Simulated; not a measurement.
Debugging a short molecular-dynamics run of CH2BFTe, SMILES FB1C[Te]1 (unnamed code through its Python package).

`md_ch2bfte.py`
```python
"""A short Born-Oppenheimer trajectory of CH2BFTe."""

import dft as az
import numpy as np

geometry_ang = [
    ("F", [0.0038, -2.3154, 0.5094]),
    ("B", [-0.2341, -0.9031, 0.0799]),
    ("C", [0.2316, 0.5882, -0.0053]),
    ("Te", [-1.4187, 0.7746, -0.9949]),
    ("H", [1.1735, 0.6976, -0.6368]),
    ("H", [0.286, 1.094, 1.0015]),
]
system = az.Crystal.molecule()
for symbol, xyz in geometry_ang:
    system = system.atom(symbol, xyz)

setup = system.calculation()
setup = setup.basis(gaussian="def2-SVP")
setup = setup.functional("pbe", dispersion="d3bj")
setup = setup.spin("collinear", total=3)
symbols = [site.symbol for site in system.cartesian_sites]
start = np.array([site.position_ang for site in system.cartesian_sites], dtype=float)
data = setup.relax(force_tolerance=0.02, max_steps=30).run(threads=1).report
end = np.array(data["positions_ang"])
minimum = az.Crystal.molecule()
for symbol, place in zip(symbols, end):
    minimum = minimum.atom(symbol, place.tolist())

# dynamics from the relaxed geometry
setup = (
    minimum.calculation()
    .basis(gaussian="def2-SVP")
    .functional("pbe", dispersion="d3bj")
    .spin("collinear", total=3)
    .md("nvt_nose_hoover", timestep=0.5, steps=20, temperature=300, initial_velocities="maxwell_boltzmann", seed=61, thermostat_time=10)
)
frames = []
outcome = setup.session().plan().execute(on_event=lambda e: frames.append(e["data"]) if e["event"] == "md_step" else None)
print("t (fs)   E_pot (eV)      E_kin (eV)   T (K)   d(0-1) (A)")
for f in frames[::1]:
    xyz = np.array(f["positions_ang"])
    print(f"{f['time_fs']:6.2f} {f['lagrangian_ev']:14.5f} {f['e_kin_ev']:10.5f} {f['temperature_k']:8.1f} {np.linalg.norm(xyz[0] - xyz[1]):9.4f}")
kept = np.array([f["conserved_ev"] for f in frames])
print(f"conserved energy moves by at most {1000 * np.ptp(kept):.3f} meV")
symbols = [site.symbol for site in system.cartesian_sites]
with open("last_frame.xyz", "w") as handle:
    handle.write(f"{len(symbols)}\nt = {frames[-1]['time_fs']} fs\n")
    handle.writelines("{:2s} {:10.5f} {:10.5f} {:10.5f}\n".format(s, *xyz) for s, xyz in zip(symbols, frames[-1]["positions_ang"]))
```

```console
$ python md_ch2bfte.py
Traceback (most recent call last):
  File "md_ch2bfte.py", line 24, in <module>
    data = setup.relax(force_tolerance=0.02, max_steps=30).run(threads=1).report
           ~~~~~~~~~~~~~~~~~~~~~~~~~~~~~~~~~~~~~~~~~~~~~~~~~~~^^^^^^^^^^^
  ...
dft.GaussianBasisError: a molecule whose nuclei and cores have a total charge of 46 cannot have a net charge of 0 together with 3 unpaired electrons
```
(Library frames cut from the traceback.)

What is wrong, and how is it mended?

The fault: the count of unpaired electrons doesn't fit the count of electrons. The correction:

```diff
--- before
+++ after
@@ -20,6 +20,5 @@
 setup = setup.functional("pbe", dispersion="d3bj")
-setup = setup.spin("collinear", total=3)
 symbols = [site.symbol for site in system.cartesian_sites]
 start = np.array([site.position_ang for site in system.cartesian_sites], dtype=float)
-data = setup.relax(force_tolerance=0.02, max_steps=30).run(threads=1).report
+data = setup.relax(force_tolerance=0.02, max_steps=100).run(threads=1).report
 end = np.array(data["positions_ang"])
@@ -34,3 +33,2 @@
     .functional("pbe", dispersion="d3bj")
-    .spin("collinear", total=3)
     .md("nvt_nose_hoover", timestep=0.5, steps=20, temperature=300, initial_velocities="maxwell_boltzmann", seed=61, thermostat_time=10)
```

With that change:

`python md_ch2bfte.py` gives:
```text
t (fs)   E_pot (eV)      E_kin (eV)   T (K)   d(0-1) (A)
  0.00   -11748.38996    0.15511    300.0    1.3212
  0.50   -11748.38478    0.15001    290.1    1.3250
  1.00   -11748.37051    0.13602    263.1    1.3289
  1.50   -11748.35116    0.11715    226.6    1.3326
  2.00   -11748.33240    0.09894    191.4    1.3361
  2.50   -11748.31939    0.08645    167.2    1.3395
  3.00   -11748.31468    0.08219    159.0    1.3425
  3.50   -11748.31722    0.08519    164.8    1.3454
  4.00   -11748.32297    0.09160    177.2    1.3478
  4.50   -11748.32693    0.09658    186.8    1.3500
  5.00   -11748.32522    0.09629    186.2    1.3517
  5.50   -11748.31642    0.08926    172.6    1.3531
  6.00   -11748.30183    0.07659    148.1    1.3540
  6.50   -11748.28467    0.06134    118.6    1.3545
  7.00   -11748.26904    0.04745     91.8    1.3545
  7.50   -11748.25874    0.03869     74.8    1.3541
  8.00   -11748.25643    0.03783     73.2    1.3533
  8.50   -11748.26305    0.04613     89.2    1.3521
  9.00   -11748.27755    0.06298    121.8    1.3504
  9.50   -11748.29696    0.08589    166.1    1.3484
 10.00   -11748.31678    0.11072    214.1    1.3459
conserved energy moves by at most 1.306 meV
```

File `last_frame.xyz` afterwards:
```text
6
t = 10.0 fs
F    -0.12122   -2.13478    0.40023
B    -0.28828   -0.84632    0.04879
C     0.43413    0.51141    0.11434
Te   -1.60057    0.46884   -1.01361
H     1.26582    0.67178   -0.62472
H     0.30457    1.26229    0.93652
```

Reading the output:
- Total energies depend on the basis set; only differences at equal settings carry meaning.
- The trajectory is only some femtoseconds long, so its temperature is not equilibrated; where the script doesn't relax first, it starts from a rough generated geometry.
- def2 sets replace the cores of elements past krypton by effective core potentials.
- The temperature counts the internal degrees of freedom alone.
- The whole script took 71 s on 1 thread of Arm Neoverse V1, on a shared host, peak memory 0.22 GiB.
